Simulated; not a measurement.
Task: a polarisability from point charges of CH5AlOSe, SMILES [AlH2][O]C[SeH], with the DFT code, driven from Python. Give the script and its output. Settings (for the species named): B3LYP, def2-SVPD basis, multiplicity 1.

```yaml
atoms:
  - { symbol: Al, position_ang: [0.0049, 1.2889, -1.1449] }
  - { symbol: O, position_ang: [-0.6764, -0.3317, -0.6108] }
  - { symbol: C, position_ang: [0.2155, -0.9778, 0.2190] }
  - { symbol: Se, position_ang: [0.0978, -0.3877, 2.0798] }
  - { symbol: H, position_ang: [0.8336, 1.4502, -2.5041] }
  - { symbol: H, position_ang: [-0.3531, 2.6459, -0.2786] }
  - { symbol: H, position_ang: [0.0632, -2.0657, 0.2043] }
  - { symbol: H, position_ang: [1.3442, -0.8351, -0.0997] }
  - { symbol: H, position_ang: [-1.4411, -0.8332, 2.1180] }
```

`field.py`
```python
# -*- coding: utf-8 -*-
"""Dipole of CH5AlOSe in the field of point charges."""

from dataclasses import dataclass

import dft as az
import numpy as np


@dataclass
class Options:
    basis_set: str = "def2-SVPD"
    functional: str = "b3lyp"


opts = Options()

ch5alose = (
    az.Crystal.molecule()
    .atom("Al", (0.0049, 1.2889, -1.1449))
    .atom("O", (-0.6764, -0.3317, -0.6108))
    .atom("C", (0.2155, -0.9778, 0.219))
    .atom("Se", (0.0978, -0.3877, 2.0798))
    .atom("H", (0.8336, 1.4502, -2.5041))
    .atom("H", (-0.3531, 2.6459, -0.2786))
    .atom("H", (0.0632, -2.0657, 0.2043))
    .atom("H", (1.3442, -0.8351, -0.0997))
    .atom("H", (-1.4411, -0.8332, 2.118))
)

job = (
    ch5alose.calculation()
    .basis(gaussian=opts.basis_set)
    .functional(opts.functional)  # exchange and correlation
    .forces()
)
# charges +q and -q at -R and +R make a nearly even field 2 k q / R^2 at the centre
centre = np.mean([site.position_ang for site in ch5alose.cartesian_sites], axis=0)
field = 2 * 14.399645 * 3.0 / 25.0 ** 2


def dipole(axis, sign):
    arm = 25.0 * np.eye(3)[axis]
    pair = [{"charge": sign * 3.0, "position_ang": (centre - arm).tolist()}, {"charge": -sign * 3.0, "position_ang": (centre + arm).tolist()}]
    deck = job.input().set(az.key.basis.gaussian.point_charges, pair)
    return np.array(az.Session.from_dict(deck).plan().execute().report["charge_distribution"]["dipole_moment_e_ang"])


print(f"field {field:.4f} V/A")
alpha = np.array([(dipole(axis, 1) - dipole(axis, -1)) / (2 * field) * 14.399645 for axis in range(3)])
print("polarisability tensor (A^3)")
print(np.array2string(alpha, precision=3, suppress_small=True))
print(f"mean {np.trace(alpha) / 3:.3f} A^3 = {np.trace(alpha) / 3 / 0.14818471:.2f} bohr^3")
```

`python field.py` gives:
```text
field 0.1382 V/A
polarisability tensor (A^3)
[[ 9.919 -0.157 -0.519]
 [-0.174 11.121 -0.974]
 [-0.521 -1.005 13.515]]
mean 11.518 A^3 = 77.73 bohr^3
```

Caveats:
- The geometry is a force-field or estimated start, not a minimum of this method, and the basis set is short of its limit. The field of two point charges is only nearly even.
- b3lyp holds the VWN-RPA fit, as in Gaussian; the form of ORCA and Turbomole is b3lyp5.
- Timing: 33 s on 1 thread of Intel(R) Xeon(R) 6975P-C (Granite Rapids), with other jobs on the host, peak memory 0.45 GiB.

(A comment or docstring line of the script was reworded after the run, the code is as it ran; lines on the test bed's own set-up are left out of the output.)
